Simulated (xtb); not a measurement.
# GFN2-xTB run of C2H3BF2 (SMILES B/C(F)=C\F)

What is the energy change on altering one bond length of C2H3BF2 at GFN2-xTB? 

The results are computed with xtb 6.7.1.

5 further runs of the same task are left out: 1 that didn't finish, 4 set aside as unsound or not needed.

## 1. The molecule

C2H3BF2: 8 atoms, total charge 0, spin state singlet. SMILES: `B/C(F)=C\F`. Geometry: relaxed at GFN2-xTB.

Bond lengths: B1–C2 1.541 Å, C2–F3 1.360 Å, C2–C4 1.341 Å, C4–F5 1.328 Å, B1–H6 1.164 Å, B1–H7 1.165 Å, C4–H8 1.083 Å. Angles: B1–C2–F3 119.1°, B1–C2–C4 127.4°, F3–C2–C4 113.5°, C2–C4–F5 121.9°, C2–B1–H6 118.3°, C2–B1–H7 119.3°, C2–C4–H8 125.2°, F5–C4–H8 112.9°, H6–B1–H7 122.4°.

## 2. Energy and forces at GFN2-xTB

geom.xyz

```xyz
8

B      0.73573000     1.13083000    -0.01162000
C      0.31814000    -0.35277000     0.00683000
F      1.28341000    -1.31034000     0.03001000
C     -0.92747000    -0.84881000     0.00441000
F     -1.99637000    -0.06167000    -0.01500000
H     -0.10096000     1.94040000    -0.02963000
H      1.86821000     1.40392000    -0.00452000
H     -1.18067000    -1.90155000     0.01952000
```

Launch:

```bash
$ xtb geom.xyz --gfn 2 --grad --json -P 1 > out.txt
```

The program printed:

```text
* xtb version 6.7.1
   ID    Z sym.   atoms
    1    5 B      1
    2    6 C      2, 4
    3    9 F      3, 5
    4    1 H      6-8

           -------------------------------------------------
          |                Calculation Setup                |
           -------------------------------------------------

          program call               : xtb geom.xyz --gfn 2 --grad --json -P 1
          coordinate file            : geom.xyz
          omp threads                :                     1

           -------------------------------------------------
          |                 G F N 2 - x T B                 |
           -------------------------------------------------

      * Hamiltonian:
        H0-scaling (s, p, d)           1.850000    2.230000    2.230000
        zeta-weighting                 0.500000
      * Dispersion:
        s8                             2.700000
        a1                             0.520000
        a2                             5.000000
        s9                             5.000000
      * Repulsion:
        kExp                           1.500000    1.000000
        rExp                           1.000000
      * Coulomb:
        alpha                          2.000000
        third order                    shell-resolved
        anisotropic                    true
        a3                             3.000000
        a5                             4.000000
        cn-shift                       1.200000
        cn-exp                         4.000000
        max-rad                        5.000000

          ...................................................
          :                      SETUP                      :
          :.................................................:
          :  # basis functions                  23          :
          :  # atomic orbitals                  23          :
          :  # shells                           13          :
          :  # electrons                        28          :
          :  max. iterations                   250          :
          :  Hamiltonian                  GFN2-xTB          :
          :  restarted?                      false          :
          :  GBSA solvation                  false          :
          :  PC potential                    false          :
          :  electronic temp.          300.0000000     K    :
          :  accuracy                    1.0000000          :
          :  -> integral cutoff          0.2500000E+02      :
          :  -> integral neglect         0.1000000E-07      :
          :  -> SCF convergence          0.1000000E-05 Eh   :
          :  -> wf. convergence          0.1000000E-03 e    :
          :  Broyden damping             0.4000000          :
          :  net charge                          0          :
          :  unpaired electrons                  0          :
          ...................................................

 iter      E             dE          RMSdq      gap      omega  full diag
   1    -16.5183849 -0.165184E+02  0.104E+01    3.37       0.0  T
   2    -16.5773254 -0.589406E-01  0.668E+00    2.65       1.0  T
   3    -16.5689002  0.842524E-02  0.228E+00    3.42       1.0  T
   4    -16.5783818 -0.948161E-02  0.139E+00    3.39       1.0  T
   5    -16.5876195 -0.923765E-02  0.387E-01    3.31       1.0  T
   6    -16.5879892 -0.369782E-03  0.105E-01    3.32       1.0  T
   7    -16.5880495 -0.602256E-04  0.362E-02    3.27       1.0  T
   8    -16.5880521 -0.261404E-05  0.147E-02    3.28       2.4  T
   9    -16.5880525 -0.398815E-06  0.669E-03    3.28       5.3  T
  10    -16.5880528 -0.276653E-06  0.163E-03    3.28      21.7  T
  11    -16.5880528 -0.200382E-07  0.253E-04    3.28     139.8  T
  12    -16.5880528 -0.234611E-09  0.669E-05    3.28     528.6  T

   *** convergence criteria satisfied after 12 iterations ***

         #    Occupation            Energy/Eh            Energy/eV
      -------------------------------------------------------------
         1        2.0000           -0.8510343             -23.1578
       ...           ...                  ...                  ...
         8        2.0000           -0.5381089             -14.6427
         9        2.0000           -0.5288714             -14.3913
        10        2.0000           -0.5064482             -13.7812
        11        2.0000           -0.4995964             -13.5947
        12        2.0000           -0.4511496             -12.2764
        13        2.0000           -0.4489704             -12.2171
        14        2.0000           -0.4371241             -11.8948 (HOMO)
        15                         -0.3166850              -8.6174 (LUMO)
        16                         -0.1934691              -5.2646
        17                         -0.0026852              -0.0731
        18                          0.0996270               2.7110
        19                          0.1658376               4.5127
       ...                                ...                  ...
        23                          0.5710296              15.5385
      -------------------------------------------------------------
                  HL-Gap            0.1204391 Eh            3.2773 eV
             Fermi-level           -0.3769045 Eh          -10.2561 eV

 SCC (total)                   0 d,  0 h,  0 min,  0.003 sec
 SCC setup                      ...        0 min,  0.000 sec (  1.859%)
 Dispersion                     ...        0 min,  0.000 sec (  0.850%)
 classical contributions        ...        0 min,  0.000 sec (  0.370%)
 integral evaluation            ...        0 min,  0.000 sec ( 13.597%)
 iterations                     ...        0 min,  0.002 sec ( 54.772%)
 molecular gradient             ...        0 min,  0.001 sec ( 26.442%)
 printout                       ...        0 min,  0.000 sec (  1.887%)

         :::::::::::::::::::::::::::::::::::::::::::::::::::::
         ::                     SUMMARY                     ::
         :::::::::::::::::::::::::::::::::::::::::::::::::::::
         :: total energy             -16.463503936109 Eh    ::
         :: gradient norm              0.000975484259 Eh/a0 ::
         :: HOMO-LUMO gap              3.277315054488 eV    ::
         ::.................................................::
         :: SCC energy               -16.588051919531 Eh    ::
         :: -> isotropic ES            0.036083561614 Eh    ::
         :: -> anisotropic ES          0.001987197835 Eh    ::
         :: -> anisotropic XC         -0.006431563435 Eh    ::
         :: -> dispersion             -0.003231288240 Eh    ::
         :: repulsion energy           0.124547983423 Eh    ::
         :: add. restraining           0.000000000000 Eh    ::
         :: total charge               0.000000000000 e     ::
         :::::::::::::::::::::::::::::::::::::::::::::::::::::

           -------------------------------------------------
          |                Property Printout                |
           -------------------------------------------------

    * Orbital Energies and Occupations

         #    Occupation            Energy/Eh            Energy/eV
      -------------------------------------------------------------
         1        2.0000           -0.8510343             -23.1578
         2        2.0000           -0.8249149             -22.4471
         3        2.0000           -0.6694084             -18.2155
         4        2.0000           -0.6124103             -16.6645
         5        2.0000           -0.5844665             -15.9041
         6        2.0000           -0.5688386             -15.4789
         7        2.0000           -0.5630722             -15.3220
         8        2.0000           -0.5381089             -14.6427
         9        2.0000           -0.5288714             -14.3913
        10        2.0000           -0.5064482             -13.7812
        11        2.0000           -0.4995964             -13.5947
        12        2.0000           -0.4511496             -12.2764
        13        2.0000           -0.4489704             -12.2171
        14        2.0000           -0.4371241             -11.8948 (HOMO)
        15                         -0.3166850              -8.6174 (LUMO)
        16                         -0.1934691              -5.2646
        17                         -0.0026852              -0.0731
        18                          0.0996270               2.7110
        19                          0.1658376               4.5127
        20                          0.3123696               8.5000
        21                          0.3309140               9.0046
        22                          0.4131453              11.2423
        23                          0.5710296              15.5385
      -------------------------------------------------------------
                  HL-Gap            0.1204391 Eh            3.2773 eV
             Fermi-level           -0.3769045 Eh          -10.2561 eV

     #   Z          covCN         q      C6AA      α(0)
     1   5 B        2.786     0.227    17.907     7.074
     2   6 C        2.669     0.077    26.258     8.385
     3   9 F        0.791    -0.225    11.498     4.006
     4   6 C        2.700     0.126    25.208     8.218
     5   9 F        0.787    -0.179    11.017     3.921
     6   1 H        0.941    -0.057     4.267     3.229
     7   1 H        0.941    -0.052     4.138     3.180
     8   1 H        0.925     0.083     1.953     2.185

 Mol. C6AA /au·bohr⁶  :        694.711424
 Mol. C8AA /au·bohr⁸  :      16163.895317
 Mol. α(0) /au        :         40.197874

Wiberg/Mayer (AO) data.
largest (>0.10) Wiberg bond orders for each atom

 ---------------------------------------------------------------------------
     #   Z sym  total        # sym  WBO       # sym  WBO       # sym  WBO
 ---------------------------------------------------------------------------
     1   5 B    3.173 --     2 C    1.047     7 H    0.987     6 H    0.985
     2   6 C    3.835 --     4 C    1.734     1 B    1.047     3 F    0.960
     3   9 F    1.082 --     2 C    0.960
     4   6 C    3.880 --     2 C    1.734     5 F    1.014     8 H    0.953
     5   9 F    1.161 --     4 C    1.014
     6   1 H    0.997 --     1 B    0.985
     7   1 H    0.997 --     1 B    0.987
     8   1 H    0.993 --     4 C    0.953
 ---------------------------------------------------------------------------

Topologies differ in total number of bonds
Writing topology from bond orders to xtbtopo.mol

molecular dipole:
                 x           y           z       tot (Debye)
 q only:       -0.089       0.165      -0.004
   full:       -0.191      -0.062      -0.002       0.510
molecular quadrupole (traceless):
                xx          xy          yy          xz          yz          zz
 q only:       -3.223       3.730       1.570      -0.096       0.030       1.653
  q+dip:       -3.369       5.814       1.946      -0.127       0.036       1.424
   full:       -4.678       5.033       0.896      -0.147       0.079       3.783

           -------------------------------------------------
          | TOTAL ENERGY              -16.463503936109 Eh   |
          | GRADIENT NORM               0.000975484259 Eh/α |
          | HOMO-LUMO GAP               3.277315054488 eV   |
           -------------------------------------------------

------------------------------------------------------------------------
------------------------------------------------------------------------
 total:
 * wall-time:     0 d,  0 h,  0 min,  0.010 sec
 *  cpu-time:     0 d,  0 h,  0 min,  0.010 sec
 * ratio c/w:     1.000 speedup
 SCF:
 * wall-time:     0 d,  0 h,  0 min,  0.003 sec
 *  cpu-time:     0 d,  0 h,  0 min,  0.003 sec
 * ratio c/w:     1.000 speedup
```

Standard error:

```text
normal termination of xtb
```

Run time: 0.029 s. Hardware: 1 thread of Intel Xeon Platinum 8488C (Sapphire Rapids), shared host.

(Continued in part 2 of 2.)
